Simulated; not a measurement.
# Sr2YReO6 (database structure): how the settings move a single-point run

Question: which choices in the input matter for Sr2YReO6 (database structure)?

The COD entry's cell or inner coordinates are ideal or old and differ from later refinements, so a difference from it is no clean test against experiment.

Method: reference: DFT r2SCAN, plane waves, PAW, scalar-relativistic, no spin polarisation.

## Step 1: The system as given

It takes space group Fm-3m (No. 225, cubic). Conventional cell: a = 8.315 Å, b = 8.315 Å, c = 8.315 Å, α = 90.00°, β = 90.00°, γ = 90.00°. Around Re (site symmetry m-3m) lie 6 O at 2.08 Å. O (site symmetry 4mm) has 1 Re at 2.08 Å and 1 Y at 2.08 Å and 4 Sr at 2.94 Å as nearest neighbours. Around Y (site symmetry m-3m) lie 6 O at 2.08 Å. Around Sr (site symmetry -43m) lie 12 O at 2.94 Å.

Coordinates:

```
CELL_PARAMETERS angstrom
0.00000 4.15773 4.15773
4.15773 0.00000 4.15773
4.15773 4.15773 0.00000
ATOMIC_POSITIONS crystal
Re 0.00000 0.00000 0.00000
O 0.75000 0.25000 0.25000
O 0.25000 0.75000 0.25000
O 0.25000 0.75000 0.75000
O 0.75000 0.25000 0.75000
O 0.25000 0.25000 0.75000
O 0.75000 0.75000 0.25000
Y 0.50000 0.50000 0.50000
Sr 0.25000 0.25000 0.25000
Sr 0.75000 0.75000 0.75000
```

## Step 2: Baseline

File input.yaml:

```yaml
crystal:
  lattice:
    - [0.0, 4.157735, 4.157735]
    - [4.157735, 0.0, 4.157735]
    - [4.157735, 4.157735, 0.0]
  atoms:
    - { symbol: Re, position: [0.0, 0.0, 0.0] }
    - { symbol: O, position: [0.75, 0.25, 0.25] }
    - { symbol: O, position: [0.25, 0.75, 0.25] }
    - { symbol: O, position: [0.25, 0.75, 0.75] }
    - { symbol: O, position: [0.75, 0.25, 0.75] }
    - { symbol: O, position: [0.25, 0.25, 0.75] }
    - { symbol: O, position: [0.75, 0.75, 0.25] }
    - { symbol: "Y", position: [0.5, 0.5, 0.5] }
    - { symbol: Sr, position: [0.25, 0.25, 0.25] }
    - { symbol: Sr, position: [0.75, 0.75, 0.75] }
  symmetry: { tolerance: 0.0003 }
kpoints:
  mp_grid: { grid: [4, 4, 4], shift: [0, 0, 0] }
magnetization:
  spin_polarized: false
scf:
  occupations: { method: cold, width: 0.0335 }
hamiltonian:
  pseudopotentials: { kind: paw }
  xc: r2scan
basis:
  ecutwfc: 500
output:
  forces: true
  stress: true
  eigenvalues: true
  write_density: true
  write_potential: true
  elf: true
  volumetric_format: npy
```

Launch:

```console
$ dft run input.yaml --threads 1 --pin off --max-ram 2560MiB --backend cpu --events-out ev --progress --plain --runs-dir out
```

## Step 3: Changed: preconditioner kerker, hubbard.sites [{species: Re, l: d, u_eff: 5.0}], hubbard.double_counting amf

Changes to input.yaml since step 2:

```diff
@@ -23,2 +23,3 @@
   occupations: { method: cold, width: 0.0335 }
+  mixing: { preconditioner: kerker }
 hamiltonian:
@@ -26,2 +27,3 @@
   xc: r2scan
+  hubbard: { sites: [{ species: Re, l: d, u_eff: 5.0 }], double_counting: amf }
 basis:
```

## Step 4: Variant: occupations.method tetrahedron_uncorrected, width left out

Changes to input.yaml since step 2:

```diff
@@ -22,3 +22,3 @@
 scf:
-  occupations: { method: cold, width: 0.0335 }
+  occupations: { method: tetrahedron_uncorrected }
 hamiltonian:
@@ -32,5 +32 @@
   eigenvalues: true
-  write_density: true
-  write_potential: true
-  elf: true
-  volumetric_format: npy
```

## Step 5: Variant: mp_grid.shift [0.5, 0.5, 0.5], eigensolver.kind davidson

Changes to input.yaml since step 2:

```diff
@@ -18,3 +18,3 @@
 kpoints:
-  mp_grid: { grid: [4, 4, 4], shift: [0, 0, 0] }
+  mp_grid: { grid: [4, 4, 4], shift: [0.5, 0.5, 0.5] }
 magnetization:
@@ -23,2 +23,3 @@
   occupations: { method: cold, width: 0.0335 }
+  eigensolver: { kind: davidson }
 hamiltonian:
@@ -32,5 +33 @@
   eigenvalues: true
-  write_density: true
-  write_potential: true
-  elf: true
-  volumetric_format: npy
```

## Step 6: A further run, with the input changed

Changes to input.yaml since step 2:

```diff
@@ -23,2 +23,3 @@
   occupations: { method: cold, width: 0.0335 }
+  max_iter: 60
 hamiltonian:
@@ -26,2 +27,3 @@
   xc: r2scan
+  hubbard: { sites: [{ species: Re, l: d, u_eff: 20.0 }] }
 basis:
@@ -32,5 +34 @@
   eigenvalues: true
-  write_density: true
-  write_potential: true
-  elf: true
-  volumetric_format: npy
```

(Steps that only read results are left out.)

Q: Predict the outcome of this session. Wanted: for each run, ending; energy change; pressure; gap; force.

The runs gave:

```csv
run,ending,energy change,pressure (GPa),gap (eV),force (eV/Å),cycles,time
reference,converged,0,-4.8,0.00,4.79,9,13 s
"1: preconditioner kerker, hubbard.sites [{species: Re, l: d, u_eff: 5.0}], hubbard.double_counting amf",converged,-19.7 meV/atom (U changed: no physical gain or loss),-4.4,0.00,4.76,10,17 s
"2: occupations.method tetrahedron_uncorrected, width left out",converged,+8.7 meV/atom (σ→0),-4.6,0.00,4.78,8,11 s
"3: mp_grid.shift [0.5, 0.5, 0.5], eigensolver.kind davidson",converged,+2.9 meV/atom,-4.8,0.00,4.80,8,16 s
"4: hubbard.sites [{species: Re, l: d, u_eff: 20.0}]",converged,+2.16 eV/atom (U changed: no physical gain or loss),8.4,0.21,2.20,14,18 s
```

Times don't compare one to one where runs were asked for different outputs or read a saved state (see the inputs); cycles may leave out searches for a lower state.

Residual by cycle in the longest SCF loop of each run; runs are numbered as in the table. The quantity is the density residual dr2, in eV.

```csv
cycle,reference,run 1,run 2,run 3,run 4
1,0.101,13.1,0.109,0.103,13.1
2,0.0192,2.98,0.0243,0.0215,1.2
3,0.00687,0.307,0.00472,0.00643,0.609
5,7.3e-5,0.0119,5.0e-5,4.8e-5,0.409
6,3.0e-6,9.4e-4,8.7e-6,3.9e-6,0.0176
7,9.2e-7,1.0e-4,2.5e-7,1.0e-6,0.00366
8,1.4e-7,5.7e-6,2.2e-8,7.4e-8,6.6e-4
9,4.1e-9,2.2e-7,-,-,3.8e-5
10,-,1.1e-8,-,-,1.3e-6
12,-,-,-,-,1.0e-8
13,-,-,-,-,1.2e-9
14,-,-,-,-,3.4e-10
```

A changed U is a change of model: its shifts are not errors of convergence. The reference has no spin polarisation; with Re present, a magnetic state may lie lower.

Caveats on the reference run: its mesh is coarse for a cell with so small a gap or none; the cell is far from equilibrium (-5 GPa, forces up to 4.8 eV/Å), so its values aren't those of the relaxed material.

Run times: 5 timed runs behind this (inputs of 10 atoms) took 11 to 18 s of wall time each (median 16 s), on one thread of Arm Neoverse V1. The hosts were shared with other jobs. The program was a development build.
